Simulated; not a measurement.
# WBrF4: from a guess to a relaxed structure, part 3 of 4

Where does this trial cell of WBrF4 go when cell and atoms are let free?

DFT PBE, scalar-relativistic, plane waves, PAW. The steps go on from the part before.

## (4) Full relaxation

The end of the coarse run is made exact in the group found at a tolerance of 0.06 Å and reduced to its primitive cell.

File input.yaml:

```yaml
crystal:
  lattice:
    - [0.0, 4.2335725075, 4.2335725075]
    - [4.2335725075, 0.0, 4.2335725075]
    - [4.2335725075, 4.2335725075, 0.0]
  atoms:
    - { symbol: W, position: [0.5, 0.5, 0.5], spin: 4.58 }
    - { symbol: Br, position: [0.0, 0.0, 0.0], spin: -0.53 }
    - { symbol: F, position: [0.861056854, 0.861056854, 0.4168294381], spin: -0.16 }
    - { symbol: F, position: [0.861056854, 0.4168294381, 0.861056854], spin: -0.16 }
    - { symbol: F, position: [0.4168294381, 0.861056854, 0.861056854], spin: -0.16 }
    - { symbol: F, position: [0.861056854, 0.861056854, 0.861056854], spin: -0.16 }
basis:
  ecutwfc: 420
kpoints:
  mp_grid: { grid: [8, 8, 8] }
hamiltonian:
  xc: pbe
scf:
  occupations: { method: gaussian, width: 0.1 }
output:
  forces: true
  stress: true
  eigenvalues: true
  populations: true
  write_density: true
  write_potential: true
  elf: true
  volumetric_format: npy
magnetization:
  spin_polarized: true
relax:
  adjacent_minimum: "off"
  f_tol: 0.01
  max_steps: 80
  cell: { stress_tol: 0.05 }
```

The run is started by

```console
$ dft run input.yaml --threads 1 --pin off --max-ram 2560MiB --backend cpu --events-out ev --progress --plain --runs-dir out
```

Output:

```text
Warning: where an SCF of this run starts from atoms to list the orders of its open shells, W (site 0, from 0) starts with 4.00 μB on its 5d shell, in the place of the 4.58 μB that the deck gives it: its open shells can hold no more by Hund's first rule. To start from spheres of the given moment, type scf.initial_density.shell_occupations: []
Warning: RAYON_NUM_THREADS=1 ignored (pool sized by the plan → 1); use --threads N
[... 10 set-up lines as earlier in the session ...]
Crystal: 6 atoms, lattice volume = 151.758 Å³
Basis set: ecut = 420 eV, 2975 PW (Γ), exchange–correlation on 90×90×90 points (8 copies of the dense FFT grid, shifted against one another)
Bands: 34, of which v1, the nominal top of the filled ones, is band 25 counted from 1 (24 counted from 0)
[... 1 set-up line as earlier in the session ...]
Space group: F-43m (ITA 216), of the structure as read, at distance tolerance 5.3e-5 Å
Magnetic group: BNS 216.74 (UNI 1576), of the structure as read, at distance tolerance 5.3e-5 Å
k-points: 29 of 512 (time reversal used)
[... 7 set-up lines as earlier in the session ...]
Starting moments: Σ|m| = 5.75 μB on 6 of 6 sites
[... 2 set-up lines as earlier in the session ...]
SCF iter   1: F=—  HF=-16386.145475 eV  |F-HF|=—  |Δ(HF+E_count)|=         —  Δρ=6.24e-2 (↑6.24e-2 ↓5.47e-2)  dr2=3.15e1  dr2_m=6.69e-1  M=5.000 μB ∫|m|=5.324 μB  β_m=0.30  ethr=3.10e-3  ⟨swp⟩=6.8  Hψ=8454  notcnv=0
Mixer restart at iter 1: flushing history
preconditioner: auto → none  [metal: Δε(μ)=0.072 eV  Ē_g=6.190 eV  σ=0.100 eV  W_gap=0.39  n_scr=26 (ndim 8)  ℏωp=17.3 eV  f_vac=0.194  D(μ)=4.46/eV (n_scr^D=26)  sad-step TF]
SCF iter   2: F=—  HF=-16385.164366 eV  |F-HF|=—  |Δ(HF+E_count)|=   9.81e-1  Δρ=4.05e-2 (↑4.05e-2 ↓2.03e-2)  dr2=1.21e1  dr2_m=3.09e-1  M=5.022 μB ∫|m|=6.186 μB  β_m=0.48  ethr=3.10e-3  ⟨swp⟩=3.0  Hψ=4647  notcnv=0  defer=58
preconditioner: auto → Resta (q_TF=auto, 2.260 Å⁻¹)  ε∞=7.8  [insulator: Δε(μ)=0.097 eV  Ē_g=6.632 eV  σ=0.100 eV  W_gap=0.50  n_scr=26 (ndim 8)  ℏωp=17.3 eV  f_vac=0.196  D(μ)=1.41/eV (n_scr^D=8)  ε∞_Penn≈7.8]
spin=Collinear: Resta preconditioning applied to the charge; magnetization (m = ρ↑ − ρ↓) channel mixes plain (no charge-response kernel on spin).
SCF iter   3: F=—  HF=-16384.762611 eV  |F-HF|=—  |Δ(HF+E_count)|=   4.02e-1  Δρ=1.05e-2 (↑1.05e-2 ↓9.56e-3)  dr2=1.97e0  dr2_m=3.01e-2  M=4.970 μB ∫|m|=6.349 μB  β_m=0.59  ethr=3.10e-3  ⟨swp⟩=3.0  Hψ=4523  notcnv=0  defer=109
SCF iter   4: F=—  HF=-16384.087753 eV  |F-HF|=—  |Δ(HF+E_count)|=   6.75e-1  Δρ=1.60e-2 (↑1.60e-2 ↓1.28e-2)  dr2=1.06e0  dr2_m=1.49e-1  M=3.871 μB ∫|m|=5.872 μB  β_m=0.68  ethr=3.10e-3  ⟨swp⟩=3.4  Hψ=3735  notcnv=0  defer=93
SCF iter   5: F=—  HF=-16384.890407 eV  |F-HF|=—  |Δ(HF+E_count)|=   8.03e-1  Δρ=9.89e-3 (↑9.89e-3 ↓9.28e-3)  dr2=6.38e-1  dr2_m=5.28e-2  M=3.728 μB ∫|m|=5.957 μB  β_m=0.84  ethr=2.16e-3  ⟨swp⟩=3.3  Hψ=2856  notcnv=0  defer=73
SCF iter   6: F=—  HF=-16385.128102 eV  |F-HF|=—  |Δ(HF+E_count)|=   2.38e-1  Δρ=3.89e-3 (↑3.59e-3 ↓3.89e-3)  dr2=5.92e-2  dr2_m=9.97e-3  M=3.832 μB ∫|m|=6.230 μB  β_m=0.92  ethr=1.30e-3  ⟨swp⟩=2.6  Hψ=2736  notcnv=0  defer=76
SCF iter   7: F=—  HF=-16385.183575 eV  |F-HF|=—  |Δ(HF+E_count)|=         —  Δρ=4.21e-3 (↑2.68e-3 ↓4.21e-3)  dr2=4.34e-2  dr2_m=1.28e-2  M=3.471 μB ∫|m|=6.490 μB  β_m=0.92  ethr=1.21e-4  ⟨swp⟩=2.0  Hψ=3800  notcnv=0  defer=102
Mixer restart at iter 7: flushing history
SCF iter   8: F=—  HF=-16385.176647 eV  |F-HF|=—  |Δ(HF+E_count)|=   6.93e-3  Δρ=2.83e-3 (↑2.83e-3 ↓1.56e-3)  dr2=1.58e-2  dr2_m=2.81e-3  M=3.589 μB ∫|m|=6.540 μB  β_m=0.82  ethr=8.86e-5  ⟨swp⟩=2.5  Hψ=3459  notcnv=0  defer=135
SCF iter   9: F=—  HF=-16385.185247 eV  |F-HF|=—  |Δ(HF+E_count)|=   8.60e-3  Δρ=1.66e-3 (↑1.66e-3 ↓3.93e-4)  dr2=3.12e-3  dr2_m=8.87e-4  M=3.577 μB ∫|m|=6.542 μB  β_m=0.91  ethr=3.23e-5  ⟨swp⟩=2.9  Hψ=3851  notcnv=0  defer=135
SCF iter  10: F=—  HF=-16385.187080 eV  |F-HF|=—  |Δ(HF+E_count)|=   1.83e-3  Δρ=1.66e-3 (↑1.66e-3 ↓4.06e-4)  dr2=2.09e-3  dr2_m=8.16e-4  M=3.565 μB ∫|m|=6.548 μB  β_m=0.96  ethr=6.36e-6  ⟨swp⟩=2.0  Hψ=3154  notcnv=0  defer=141
SCF iter  11: F=—  HF=-16385.188392 eV  |F-HF|=—  |Δ(HF+E_count)|=   1.31e-3  Δρ=1.65e-3 (↑1.65e-3 ↓5.88e-4)  dr2=2.58e-3  dr2_m=1.03e-3  M=3.522 μB ∫|m|=6.558 μB  β_m=0.76  ethr=4.27e-6  ⟨swp⟩=2.0  Hψ=3003  notcnv=0  defer=141
SCF iter  12: F=—  HF=-16385.190103 eV  |F-HF|=—  |Δ(HF+E_count)|=   1.71e-3  Δρ=1.33e-3 (↑1.33e-3 ↓4.58e-4)  dr2=1.59e-3  dr2_m=6.69e-4  M=3.510 μB ∫|m|=6.569 μB  β_m=0.16  ethr=4.27e-6  ⟨swp⟩=2.0  Hψ=2233  notcnv=0  defer=141
SCF iter  13: F=—  HF=-16385.190879 eV  |F-HF|=—  |Δ(HF+E_count)|=   7.76e-4  Δρ=8.59e-4 (↑8.59e-4 ↓2.71e-4)  dr2=4.99e-4  dr2_m=2.77e-4  M=3.516 μB ∫|m|=6.578 μB  β_m=0.39  ethr=3.25e-6  ⟨swp⟩=2.0  Hψ=2233  notcnv=0  defer=141
SCF iter  14: F=—  HF=-16385.190835 eV  |F-HF|=—  |Δ(HF+E_count)|=   4.42e-5  Δρ=1.09e-3 (↑1.09e-3 ↓3.63e-4)  dr2=5.72e-4  dr2_m=5.19e-4  M=3.471 μB ∫|m|=6.600 μB  β_m=0.83  ethr=1.02e-6  ⟨swp⟩=2.1  Hψ=3353  notcnv=0  defer=141
SCF iter  15: F=—  HF=-16385.191359 eV  |F-HF|=—  |Δ(HF+E_count)|=   5.24e-4  Δρ=3.82e-4 (↑3.82e-4 ↓4.00e-5)  dr2=8.28e-5  dr2_m=4.89e-5  M=3.499 μB ∫|m|=6.587 μB  β_m=0.81  ethr=1.02e-6  ⟨swp⟩=2.0  Hψ=3168  notcnv=0  defer=141
SCF iter  16: F=—  HF=-16385.191436 eV  |F-HF|=—  |Δ(HF+E_count)|=   7.74e-5  Δρ=1.76e-4 (↑1.76e-4 ↓1.62e-5)  dr2=1.76e-5  dr2_m=1.05e-5  M=3.495 μB ∫|m|=6.590 μB  β_m=0.90  ethr=1.69e-7  ⟨swp⟩=2.0  Hψ=2553  notcnv=0  defer=141
SCF iter  17: F=—  HF=-16385.191454 eV  |F-HF|=—  |Δ(HF+E_count)|=   1.77e-5  Δρ=6.31e-6 (↑6.31e-6 ↓4.18e-6)  dr2=2.28e-7  dr2_m=1.75e-8  M=3.492 μB ∫|m|=6.593 μB  β_m=0.95  ethr=3.60e-8  ⟨swp⟩=2.0  Hψ=2842  notcnv=0  defer=141
SCF iter  18: F=—  HF=-16385.191454 eV  |F-HF|=—  |Δ(HF+E_count)|=   3.63e-7  Δρ=2.77e-5 (↑2.77e-5 ↓2.19e-6)  dr2=3.87e-7  dr2_m=2.69e-7  M=3.492 μB ∫|m|=6.592 μB  β_m=0.95  ethr=4.65e-10  ⟨swp⟩=2.1  Hψ=3415  notcnv=0  defer=141
SCF iter  19: F=—  HF=-16385.191454 eV  |F-HF|=—  |Δ(HF+E_count)|=   4.59e-7  Δρ=3.09e-6 (↑3.09e-6 ↓6.08e-7)  dr2=7.50e-9  dr2_m=3.47e-9  M=3.492 μB ∫|m|=6.593 μB  β_m=0.98  ethr=4.65e-10  ⟨swp⟩=2.0  Hψ=3191  notcnv=0  defer=141
SCF iter  20: F=-16385.191454 eV  HF=-16385.191454 eV  |F-HF|=4.37e-11  |Δ(HF+E_count)|=   8.67e-9  Δρ=8.99e-7 (↑8.99e-7 ↓2.06e-7)  dr2=1.12e-9  dr2_m=2.63e-10  M=3.492 μB ∫|m|=6.593 μB  ethr=1.53e-11  ⟨swp⟩=12.5  Hψ=13682  notcnv=0
SCF 1 converged in 20 iterations: F = -16385.191454 eV  dr2 = 1.12e-9
relax step   1: F+E_penalty+E_count = -16385.19145398 eV  Δ(F+E_penalty+E_count) = +0.000e0 eV  max|allowed force component| = 1.255e-2 eV/Å  Δτ_max = 0.0000 Å  P = +0.394 GPa  Ω = 151.758 Å³  (20 SCF iters, dr2 threshold 1.00e-7 eV, accepted)
[... 16 lines left out ...]
relax step   2: F+E_penalty+E_count = -16385.19092031 eV  Δ(F+E_penalty+E_count) = +5.337e-4 eV  max|allowed force component| = 2.847e-3 eV/Å  Δτ_max = 0.0118 Å  P = +0.123 GPa  Ω = 154.587 Å³  energy of the carried Pulay correction = -5.688e-3 eV  (9 SCF iters, dr2 threshold 3.88e-7 eV, accepted)
[... 15 lines left out ...]
relax step   3: F+E_penalty+E_count = -16385.18897922 eV  Δ(F+E_penalty+E_count) = +1.941e-3 eV  max|allowed force component| = 3.700e-4 eV/Å  Δτ_max = 0.0051 Å  P = +0.006 GPa  Ω = 155.840 Å³  energy of the carried Pulay correction = -8.173e-3 eV  (10 SCF iters, dr2 threshold 3.77e-8 eV, accepted)
[... 16 lines left out ...]
relax step   4: F+E_penalty+E_count = -16385.19870026 eV  Δ(F+E_penalty+E_count) = -9.721e-3 eV  max|allowed force component| = 5.365e-4 eV/Å  Δτ_max = 0.0000 Å  P = +0.130 GPa  Ω = 155.840 Å³  stress off target by 1.30e-1 GPa  SCF on the basis re-selected at this cell (its energy is not comparable with the rows above)  (12 SCF iters)
[... 16 lines left out ...]
relax step   5: F+E_penalty+E_count = -16385.19680391 eV  Δ(F+E_penalty+E_count) = +1.896e-3 eV  max|allowed force component| = 8.557e-4 eV/Å  Δτ_max = 0.0046 Å  P = +0.034 GPa  Ω = 157.087 Å³  energy of the carried Pulay correction = -2.511e-3 eV  (10 SCF iters, dr2 threshold 4.25e-8 eV, accepted)
[... 14 lines left out ...]
relax step   6: F+E_penalty+E_count = -16385.19937370 eV  Δ(F+E_penalty+E_count) = -2.570e-3 eV  max|allowed force component| = 8.944e-4 eV/Å  Δτ_max = 0.0000 Å  P = +0.049 GPa  Ω = 157.087 Å³  stress off target by 4.95e-2 GPa  SCF on the basis re-selected at this cell (its energy is not comparable with the rows above)  (11 SCF iters)
basis re-selected at this cell: Δ(F+E_penalty+E_count) = -2.570e-3 eV, ΔP = +0.015 GPa vs the last step (what re-selecting the basis moved, of the pressure what is left beyond the Pulay correction that the steps carried, after the strain that the cell walked since its last selection, with what the two solves' SCF thresholds leave and, on support functions, any second-order correction that the steps lacked; it is no measure of the basis error at this ecutwfc). This SCF's stress stands 4.95e-2 GPa from its target on what of the cell is left free (relax.cell.stress_tol is 5.00e-2 GPa) and its largest allowed force component is 8.94e-4 eV/Å (relax.f_tol is 1.00e-2 eV/Å): within both
WARN: The input density's exchange-correlation potential varies sharply where the density is thin. Do not read a vacuum level from v_tot or v_xc, or from such a field of the output density. On a cell that repeats whose density bears no net charge and no dipole along the vacuum's axis use v_es (v_loc + v_h of the components); under efield.dipole_correction with no amplitude use v_es + v_field, which holds any external_charges[].barrier, or the levels of the report's work_function block, which leave it out; under a non-zero efield.amplitude the vacuum is tilted and has no level; on a cell that repeats and bears such a dipole with no correction it is tilted too, and efield.dipole_correction with no amplitude gives each side of its ramp a level where efield: is served; in a cell that repeats whose density bears a net charge (total_charge, or a fill off its count) it is curved and has none; of a slab under crystal.periodic whose density bears no net charge use v_es, which has a level on each side, short of where the two are joined; of another it falls or rises all the way out and has none; of a slab beside external_charges read slab_vacuum_level instead, which it has where they leave it neutral. The grid or the basis barely resolves most such structure, and the values can differ between equally converged runs; as a rule a tighter scf.convergence.dr2_threshold does not remove it. Where the density itself ripples (under the LDA too) a higher basis.ecutwfc lessens it. The files hold the spikes' plane waves up to the density's cutoff. Files: v_tot and the like, and their columns of v_z.tsv (output.write_potential); v_xc and the like, and their columns of v_comp_z.tsv (output.write_potential_components); where files of the output density stand in their place, no point of their own thin density is over the threshold below, and this is of outcome.potential() and, of a run that writes arrays (npy), the arrays of these names. Measured: with its Gaussian average of σ = 0.25 Å subtracted twice, the exchange-correlation potential is over 0.1 eV at 132 of the grid points where the equally averaged density (valence and model cores) is under 1e-3 e/Å³, and 5.59 eV at the most among them, at an averaged density of 9.0e-4 e/Å³. See output.write_potential in the manual, Limitations
SCF converged after 11 iterations
Magnetization: 3.4889 μB (26.2444 up, 22.7556 down)
Absolute magnetization: 6.6298 μB (∫|ρ↑−ρ↓|, with the PAW one-centre terms)
Spin contamination: 1.6232 ħ² per cell (⟨S²⟩ above its minimum at these occupations)
Per-site moments (μB) at R_I (Å): [(4.208726914384368, 1.4534031270814125), (-0.4844118253607332, 0.8413071527874953), (-0.15285414772181308, 0.8413071527874953), (-0.15285414772181283, 0.8413071527874953), (-0.15285414772181283, 0.8413071527874953), (-0.1528541477218132, 0.8413071527874966)]
Free energy (F): -16385.199374 eV
Harris-Foulkes:  -16385.199374 eV  (|F-HF|=3.64e-12)
Internal energy: -16385.109060 eV  (E = F + TS)
E sigma→0 (E₀):  -16385.154217 eV
Entropy (-TS):   -0.090314 eV (-15.052 meV/atom)
Fermi energy:    1.232051 eV
--- Per-component energies (eV) ---
  E_band       = -620.940267
  E_kinetic    = 1387.088036
  E_local      = -4868.795940  (includes V_loc(G=0)·N_el)
  E_nonlocal   = 372.054227
  E_hartree    = 1810.671662
  E_xc         = -836.142624
  E_vxc        = -732.880138  (∫ρ·V_xc dr)
  E_paw        = -11610.758747  (= ΣΔE_a)
  E_vpaw       = -399.757683  (= ΣTr[D̂ρ^β])
  E_aug_tail   = 0.007932  (compensation charges beyond the density's cutoff)
  E_ewald      = -2639.233607
  E_smearing   = -0.090314  (= −TS)
  E_closure    = 0.000000  (closes the sum)
  Σ components = -16385.199374   (vs F -16385.199374, Δ=0.00e0)
--- Forces (eV/Å), atoms counted from 1 ---
  atom   1  W     -0.00000000     0.00000000    -0.00000000
  atom   2  Br     0.00000000    -0.00000000     0.00000000
  atom   3  F      0.00089439     0.00089439    -0.00089439
  atom   4  F      0.00089439    -0.00089439     0.00089439
  atom   5  F     -0.00089439     0.00089439     0.00089439
  atom   6  F     -0.00089439    -0.00089439    -0.00089439
  max |Σ_I F_I| component: 2.42e-16 eV/Å
--- Stress (GPa, compression-positive) ---
        0.049476       0.000000       0.000000
        0.000000       0.049476      -0.000000
        0.000000      -0.000000       0.049476
  P = ⅓ Tr σ = 0.0495 GPa (0.495 kbar)
--- Band table (eV; the first three rows and the last of 58) ---
  k-point 0 ↑: bands = ["-72.7991", "-37.3063", "-37.3063", "-37.3063", "-21.4951", "-20.8056", "-20.8056", "-20.8056", "-14.4610", "-4.8137", "-4.8137", "-4.8137", "-2.4054", "-2.4054", "-2.0912", "-2.0912", "-2.0912", "-1.8159", "-1.5652", "-1.5652", "-1.5652", "0.2086", "1.0318", "1.0318", "1.0318", "1.2659", "1.2659", "1.9063", "1.9063", "1.9063", "6.7160", "6.7160", "6.7160", "8.5921"]
[... 3 lines left out ...]
--- Relaxed structure (4 steps of the walk, 4 accepted, 2 SCFs on fresh bases) ---
  F+E_penalty+E_count = -16385.19937370 eV   max|allowed force component| = 8.944e-4 eV/Å   (the final SCF, on the basis selected at the relaxed cell)
  cell:  # Å, volume = 157.0868 Å³
    - [-6.012538998816796e-33, 4.282557603833022, 4.282557603833022]
    - [4.282557603833022, -5.859677837829928e-34, 4.282557603833022]
    - [4.282557603833022, 4.282557603833022, -4.6367885499349866e-33]
  atoms:
    - { symbol: W, position: [0.5, 0.5, 0.5] }
    - { symbol: Br, position: [2.2195010978461845e-19, 8.185202263645752e-34, -1.3658468294438025e-19] }
    - { symbol: F, position: [0.8625208646352099, 0.8625208646352099, 0.41243740609436974] }
    - { symbol: F, position: [0.8625208646352099, 0.41243740609436974, 0.8625208646352099] }
    - { symbol: F, position: [0.41243740609436974, 0.8625208646352099, 0.8625208646352099] }
    - { symbol: F, position: [0.8625208646352099, 0.8625208646352099, 0.8625208646352099] }
--- Löwdin populations: 6 sites ---
  site symbol       q [e]    m [muB]
     0      W     13.2573     5.0634
     1     Br      5.7883    -0.9358
     2      F      7.4294    -0.1599
     3      F      7.4294    -0.1599
     4      F      7.4294    -0.1599
     5      F      7.4294    -0.1599
  spilling = 0.004830 (of n_electrons = 49.000000)
```

Wall time 5.7 min (1 thread of AMD EPYC (Zen 3), shared host); peak memory 0.6 GiB.

The steps of the relaxation:

```
step  energy from step 1 (eV/cell)  largest force component (eV/Å)  pressure (GPa)  volume (Å³)
   1                        0.0000                          0.0126            0.39       151.76
   2                        0.0005                          0.0028            0.12       154.59
   3                        0.0025                          0.0004            0.01       155.84
   4                       -0.0072                          0.0005            0.13       155.84
   5                       -0.0053                          0.0009            0.03       157.09
   6                       -0.0079                          0.0009            0.05       157.09
```

Step 1 is the start. Steps 4, 6 each repeat the geometry before them on a plane-wave basis chosen anew, so the energy can jump there without any move. The walk judges its steps with a correction for the finite basis (Pulay term) that this column leaves out, so accepted steps can climb here and lower ones be refused.

Lengths and angles in the start's conventional setting:

|  | before | after | change |
| --- | --- | --- | --- |
| a (Å) | 8.467 | 8.565 | +1.2 % |
| b (Å) | 8.467 | 8.565 | +1.2 % |
| c (Å) | 8.467 | 8.565 | +1.2 % |
| volume (Å³/atom) | 25.29 | 26.18 | +3.5 % |
| shortest distance (Å) | 2.038 | 2.040 | +0.1 % |
| space group (0.01 Å) | F-43m | F-43m | same |

The run keeps the 24 symmetry operations of the start, so it could not have lowered the symmetry.

Site by site:

| atom | moment in the atom's sphere (μB) | Löwdin electrons |
| --- | --- | --- |
| W1 | 4.21 | 13.26 |
| Br2 | -0.48 | 5.79 |
| F3 | -0.15 | 7.43 |
| F4 | -0.15 | 7.43 |
| F5 | -0.15 | 7.43 |
| F6 | -0.15 | 7.43 |

The Löwdin counts miss 0.24 of the 49 electrons, which the atomic orbitals do not span, so they are no charges.

Axes a, b and c in the maps are those of this run's conventional cell (a, b, c = 8.565, 8.565, 8.565 Å).

Density in a lattice plane of the grid's cell (edges 8.57 and 8.57 Å, at 0.000 of the third edge), which holds W and Br.

Ten even steps from ' ' (0.01 e/Å³) to '@' (5.12 e/Å³):
```
..::..              --%%@@%%--              ..::
....                  ..::..                  ..
                                                
                                                
                                                
                                                
                                                
::..                  ......                  ..
@@%%--              ..::..::..              --%%
##@@==              ....  ....              ==@@
@@%%--              ..::..::..              --%%
::..                  ......                  ..
                                                
                                                
                                                
                                                
                                                
....                  ..::..                  ..
..::..              --%%@@%%--              ..::
  ....              ==@@##@@==              ....
```
Columns run along the first of these edges and rows up along the second, over one cell in 24 and 20 even steps from the bottom left corner. Atoms in the plane (fractional): W at (0.00, 0.50), W at (0.50, 0.00), Br at (0.00, 0.00), Br at (0.50, 0.50).

ELF in the same plane.

Ten even steps from '0' (0.00) to '9' (0.82):
```
269510013478687431001596
995211003455555430011259
431121002343234320012113
000121000011111000012100
000000000000000000000000
111000012100000121000011
234320012113431121002343
555431011259995211003455
687431001596269510013478
057321002891019820012375
687431001596269510013478
555430011259995211003455
234320012113431121002343
111000012100000121000011
000000000000000000000000
000121000011111000012100
431121002343234320012113
995211003455555431011259
269510013478687431001596
019820012375057321002891
```
Columns run along the first of these edges and rows up along the second, over one cell in 24 and 20 even steps from the bottom left corner. Atoms in the plane (fractional): W at (0.00, 0.50), W at (0.50, 0.00), Br at (0.00, 0.00), Br at (0.50, 0.50).

Both are smooth fields of the valence electrons: close to the nuclei they are not physical.

Spin density (up less down) in a lattice plane of the grid's cell (edges 8.57 and 8.57 Å, at 0.000 of the third edge), which holds W and Br.

Values in e/Å³, 12 rows by 12 columns:
```
-0.18 -0.08  0.00  0.01  0.06  0.37  0.49  0.37  0.06  0.01  0.00 -0.08
-0.02  0.00  0.00  0.00  0.02  0.06  0.09  0.06  0.02  0.00  0.00  0.00
 0.01  0.01  0.00  0.00  0.00  0.01  0.01  0.01  0.00  0.00  0.00  0.01
 0.09  0.06  0.02  0.00  0.00  0.00 -0.02  0.00  0.00  0.00  0.02  0.06
 0.49  0.37  0.06  0.01  0.00 -0.08 -0.18 -0.08  0.00  0.01  0.06  0.37
 0.51  0.49  0.09  0.01 -0.02 -0.18  0.11 -0.18 -0.02  0.01  0.09  0.49
 0.49  0.37  0.06  0.01  0.00 -0.08 -0.18 -0.08  0.00  0.01  0.06  0.37
 0.09  0.06  0.02  0.00  0.00  0.00 -0.02  0.00  0.00  0.00  0.02  0.06
 0.01  0.01  0.00  0.00  0.00  0.01  0.01  0.01  0.00  0.00  0.00  0.01
-0.02  0.00  0.00  0.00  0.02  0.06  0.09  0.06  0.02  0.00  0.00  0.00
-0.18 -0.08  0.00  0.01  0.06  0.37  0.49  0.37  0.06  0.01  0.00 -0.08
 0.11 -0.18 -0.02  0.01  0.09  0.49  0.51  0.49  0.09  0.01 -0.02 -0.18
```
Columns run along the first of these edges and rows up along the second, over one cell in 12 and 12 even steps from the bottom left corner. Atoms in the plane (fractional): W at (0.00, 0.50), W at (0.50, 0.00), Br at (0.00, 0.00), Br at (0.50, 0.50).

Outside the cores ELF peaks at 0.88 beside Br, off the lines to its neighbours, 0.8 Å from Br; 0.84 beside F, off the lines to its neighbours, 0.6 Å from F.

[end of part 3 of 4]
